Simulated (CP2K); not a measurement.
**SnF2 (SMILES [F][Sn][F]) at GFN2-xTB**

What is the vertical electron affinity of SnF2 at GFN2-xTB? 

The results are computed with CP2K 2026.2.

4 further runs of the same task are left out: 1 that didn't finish, 3 set aside as unsound or not needed.

## 1. The molecule

SnF2 has 3 atoms, charge 0, and is taken as a singlet. SMILES: `[F][Sn][F]`. The shape comes from GFN2-xTB, which is rough for such elements, and wasn't checked as a minimum.

Bond lengths: Sn1–F2 2.077 Å, Sn1–F3 2.076 Å. Angles: F2–Sn1–F3 102.6°.

## 2. The energy at GFN2-xTB

mol.inp

```
&GLOBAL
  PROJECT mol
  RUN_TYPE ENERGY
  PRINT_LEVEL MEDIUM
&END

&FORCE_EVAL
  METHOD QUICKSTEP
  &DFT
    &QS
      METHOD XTB
      EPS_DEFAULT 1.0E-10
      &XTB
        GFN_TYPE TBLITE
        &TBLITE
          METHOD GFN2
        &END
        CHECK_ATOMIC_CHARGES F
      &END
    &END
    &POISSON
      PERIODIC NONE
      POISSON_SOLVER ANALYTIC
    &END
    &SCF
      SCF_GUESS ATOMIC
      EPS_SCF 1.0E-07
      MAX_SCF 150
      ADDED_MOS 4
      &DIAGONALIZATION
        ALGORITHM STANDARD
      &END
      &MIXING
        METHOD DIRECT_P_MIXING
        ALPHA 0.4
      &END
    &END
    &PRINT
      &MOMENTS
        PERIODIC F
        REFERENCE COM
        MAX_MOMENT 1
      &END
      &MO ON
        ENERGIES T
        OCCUPATION_NUMBERS T
        NDIGITS 6
        &EACH
          QS_SCF 0
        &END
        ADD_LAST NUMERIC
      &END
      &HIRSHFELD OFF
      &END
    &END
  &END
  &SUBSYS
    &CELL
      ABC 19.2 16.1 17.3
      PERIODIC NONE
    &END
    &COORD
      UNIT bohr
      Sn     0.0099967    -0.0142863    -1.6348966
      F      3.0581627    -0.0401189     0.8372621
      F     -3.0681782     0.0544052     0.7976345
    &END
    &TOPOLOGY
      &CENTER_COORDINATES
      &END
    &END
  &END
&END
```

Command:

```console
$ OMP_NUM_THREADS=1 cp2k.psmp mol.inp > mol.out
```

The log of the run:

```text
CP2K| version string:                                       CP2K version 2026.2
[...]
 GLOBAL| Method name                                                        CP2K
[...]
 GLOBAL| Run type                                                         ENERGY
[...]
                             - Atoms:                                          3
[...]
                             - Spherical basis functions:                     17
[...]
 Number of electrons:                                                         18
[...]
  *** SCF run converged in    43 steps ***
[...]
  Fermi energy:                                                -0.30858887761528
[...]
 TB_DIPOLE| Moment [Debye]          0.02517675      -0.03694559      -4.22922184
 TB_DIPOLE| Derivative [a.u.]       0.00000000       0.00000000       0.00000000
[...]
 ENERGY| Total FORCE_EVAL ( QS ) energy [hartree]            -11.700431419077741
[...]
```

It took 0.32 s on 1 thread of Arm Neoverse V1, shared host.

## 3. The doublet anion, same level

qs.inp

```
&GLOBAL
    PROJECT_NAME qs
    RUN_TYPE ENERGY
    PRINT_LEVEL MEDIUM
&END GLOBAL

&FORCE_EVAL
    METHOD QS
    &DFT
        CHARGE -1
        MULTIPLICITY 2
        UKS T
        &QS
            METHOD XTB
            EPS_DEFAULT 1.0E-10
            &XTB
                GFN_TYPE TBLITE
                &TBLITE
                    METHOD GFN2
                &END TBLITE
                CHECK_ATOMIC_CHARGES F
            &END XTB
        &END QS
        &POISSON
            PERIODIC NONE
            POISSON_SOLVER ANALYTIC
        &END POISSON
        &SCF
            SCF_GUESS ATOMIC
            EPS_SCF 1.0E-07
            MAX_SCF 150
            ADDED_MOS 8
            &DIAGONALIZATION
                ALGORITHM STANDARD
            &END DIAGONALIZATION
            &MIXING
                METHOD DIRECT_P_MIXING
                ALPHA 0.4
            &END MIXING
            &SMEAR ON
                METHOD FERMI_DIRAC
                ELECTRONIC_TEMPERATURE [K] 300
            &END SMEAR
        &END SCF
        &PRINT
            &MOMENTS
                PERIODIC F
                REFERENCE COM
                MAX_MOMENT 1
            &END MOMENTS
            &MO ON
                ENERGIES T
                OCCUPATION_NUMBERS T
                NDIGITS 6
                &EACH
                    QS_SCF 0
                &END EACH
                ADD_LAST NUMERIC
            &END MO
            &HIRSHFELD OFF
            &END HIRSHFELD
        &END PRINT
    &END DFT
    &SUBSYS
        &CELL
            ABC 19.2 16.1 17.3
            PERIODIC NONE
        &END CELL
        &COORD
            UNIT bohr
            Sn     0.0099967    -0.0142863    -1.6348966
            F      3.0581627    -0.0401189     0.8372621
            F     -3.0681782     0.0544052     0.7976345
        &END COORD
        &TOPOLOGY
            &CENTER_COORDINATES
            &END CENTER_COORDINATES
        &END TOPOLOGY
    &END SUBSYS
&END FORCE_EVAL
```

Command:

```console
$ OMP_NUM_THREADS=1 cp2k.psmp qs.inp > qs.out
```

The log of the run:

```text
CP2K| version string:                                       CP2K version 2026.2
[...]
 GLOBAL| Method name                                                        CP2K
[...]
 GLOBAL| Run type                                                         ENERGY
[...]
                             - Atoms:                                          3
[...]
                             - Spherical basis functions:                     17
[...]
 Number of electrons:                                                         10
[...]
  *** SCF run converged in    17 steps ***
[...]
  Fermi energy:                                                -0.01032738244616
[...]
 TB_DIPOLE| Moment [Debye]          0.03166807      -0.04677296      -5.35454447
 TB_DIPOLE| Derivative [a.u.]       0.00000000       0.00000000       0.00000000
[...]
 ENERGY| Total FORCE_EVAL ( QS ) energy [hartree]            -11.852029494282124
[...]
```

Wall time 0.3 s (1 thread of Arm Neoverse V1, shared host).

## 4. Outcome

Level: GFN2-xTB.

| quantity | value |
| --- | --- |
| singlet SnF2: total energy | -11.70043 Eh |
| singlet SnF2: dipole moment (from atomic charges alone) | 4.23 D |
| singlet SnF2: HOMO energy | -12.32 eV |
| singlet SnF2: LUMO energy | -7.50 eV |
| singlet SnF2: HOMO–LUMO gap | 4.82 eV |
| doublet anion: total energy | -11.85203 Eh |
| doublet anion: HOMO energy (highest over α and β) | -0.59 eV |
| doublet anion: LUMO energy (lowest over α and β) | 0.03 eV |
| vertical electron affinity (to the doublet anion) | 4.125 eV |

At fixed nuclei the extra electron is bound by 4.13 eV (398 kJ/mol). A minimal valence basis can't be trusted even for the sign of an electron affinity. xTB total energies overstate such differences by several eV unless an empirical shift is taken off; none is applied here. The dipole (singlet SnF2) comes from point charges on the atoms alone, without atomic dipoles, so it is partial.
